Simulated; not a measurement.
**k/2H: the band gap up the ladder of functionals**

The task here is to estimate one member of a computed series from the others.

Program: an electronic-structure code. PAW datasets, plane waves. Values at 0 K without nuclear motion; spin polarisation is off, and the phase may be a hypothetical one.

### The cell

The cell was relaxed beforehand with r2SCAN+rVV10.

Space group Pmm2 (No. 25), orthorhombic; conventional cell a = 3.171 Å, b = 12.476 Å, c = 5.493 Å, 18.11 Å³ an atom. W has 6 S at 2.41 Å; Mo has 6 S at 2.40–2.41 Å; S has 1 W at 2.40 Å and 2 Mo at 2.40 Å; S has 3 W at 2.41 Å.

The structure in full:

Space group Pmm2 (No. 25). a = 3.171 Å, b = 12.476 Å, c = 5.493 Å, α = 90.00°, β = 90.00°, γ = 90.00°
| atom | site | symmetry | x | y | z |
| --- | --- | --- | --- | --- | --- |
| W | 1d | mm2 | 0.5000 | 0.5000 | 0.3333 |
| Mo | 1a | mm2 | 0.0000 | 0.0000 | 0.1678 |
| S | 2h | m.. | 0.5000 | 0.1251 | 0.3339 |
| S | 2g | m.. | 0.0000 | 0.3748 | 0.1666 |
| W | 1b | mm2 | 0.0000 | 0.5000 | 0.8333 |
| W | 1c | mm2 | 0.5000 | 0.0000 | 0.6655 |
| S | 2g | m.. | 0.0000 | 0.1248 | 0.8329 |
| S | 2h | m.. | 0.5000 | 0.3748 | 0.6666 |

The first run:

Input file input.yaml:

```yaml
crystal:
  lattice:
    - [3.1707583652, 0.0, 0.0]
    - [0.0, 12.476422827, 0.0]
    - [0.0, 0.0, 5.4933078966]
  atoms:
    - { symbol: W, position: [0.5, 0.5, 0.3333021424] }
    - { symbol: Mo, position: [0.0, 0.0, 0.1678037321] }
    - { symbol: S, position: [0.5, 0.1250655969, 0.333906895] }
    - { symbol: S, position: [0.0, 0.3747737379, 0.166636224] }
    - { symbol: S, position: [0.5, 0.8749344031, 0.333906895] }
    - { symbol: S, position: [0.0, 0.6252262621, 0.166636224] }
    - { symbol: W, position: [0.0, 0.5, 0.8333230911] }
    - { symbol: W, position: [0.5, 0.0, 0.6654833569] }
    - { symbol: S, position: [0.0, 0.1248406137, 0.8328872636] }
    - { symbol: S, position: [0.5, 0.374775259, 0.6666134712] }
    - { symbol: S, position: [0.0, 0.8751593863, 0.8328872636] }
    - { symbol: S, position: [0.5, 0.625224741, 0.6666134712] }
kpoints:
  mp_grid: { grid: [8, 2, 6] }
  band_path:
    path:
      - [[0.0, 0.0, 0.0], [0.5, -6.133710701093e-18, -1.085514335819e-18], [0.5, 0.5, -1.085514335819e-18], [1.762016510609e-35, 0.5, 1.187969731514e-34], [0.0, 0.0, 0.0], [-1.612971864072e-35, -2.442540271985e-50, 0.5], [0.5, -6.133710701093e-18, 0.5], [0.5, 0.5, 0.5], [1.452240842907e-35, 0.5, 0.5], [-1.612971864072e-35, -2.442540271985e-50, 0.5]]
      - [[0.5, -6.133710701093e-18, -1.085514335819e-18], [0.5, -6.133710701093e-18, 0.5]]
      - [[1.762016510609e-35, 0.5, 1.187969731514e-34], [1.452240842907e-35, 0.5, 0.5]]
      - [[0.5, 0.5, -1.085514335819e-18], [0.5, 0.5, 0.5]]
    npoints: 10
hamiltonian:
  xc: pbe
scf:
  occupations: { method: fermi_dirac, width: 0.02 }
  n_extra_bands: 7
output:
  forces: true
  stress: true
  eigenvalues: true
```

Among the steps run: Band structure with PBE; r2SCAN; HSE06; PBE+SOC; Single point with PBE0.

One of the session's tables, all rows but one given; the rest of the session is left out.

| level | gap (eV) |
| --- | --- |
| PBE | 0.96 |
| r2SCAN | 1.05 |
| HSE06 | 1.46 |
| PBE+SOC | 0.91 |
| PBE0 | ? |

**Question.** Estimate the row for PBE0.

**Answer.** gap (eV): 2.07. In the column «gap (eV)» it is the highest.

Meshes: PBE 8×2×6, r2SCAN 8×2×6, HSE06 4×2×4, PBE+SOC 8×2×6, PBE0 4×2×4

In words: The gap runs from 0.91 eV (PBE+SOC) to 2.07 eV (PBE0). Against HSE06, PBE is short by 0.50 eV, at 65 % of it, and r2SCAN 72 %. PBE0 lies 0.61 eV above HSE06, which differs from it by screening the long-range exchange.

Limits of these values: Warnings in the runs' records: stress exchange threshold loose, stress scf threshold loose.

Time and hardware: 5 timed runs behind this (inputs of 12 atoms) took 4.4 to 97 s of wall time each (median 9.4 s), on one NVIDIA H100 GPU, with 2 threads of AMD EPYC 7R13 (Zen 3). Among them: r2SCAN single point, 4.4 s; PBE band structure, 5 s; HSE06 single point, 60 s; PBE0 single point, 97 s. The times give a sense of scale, and aren't a controlled comparison. The hosts were shared with other jobs. The program was a development build.
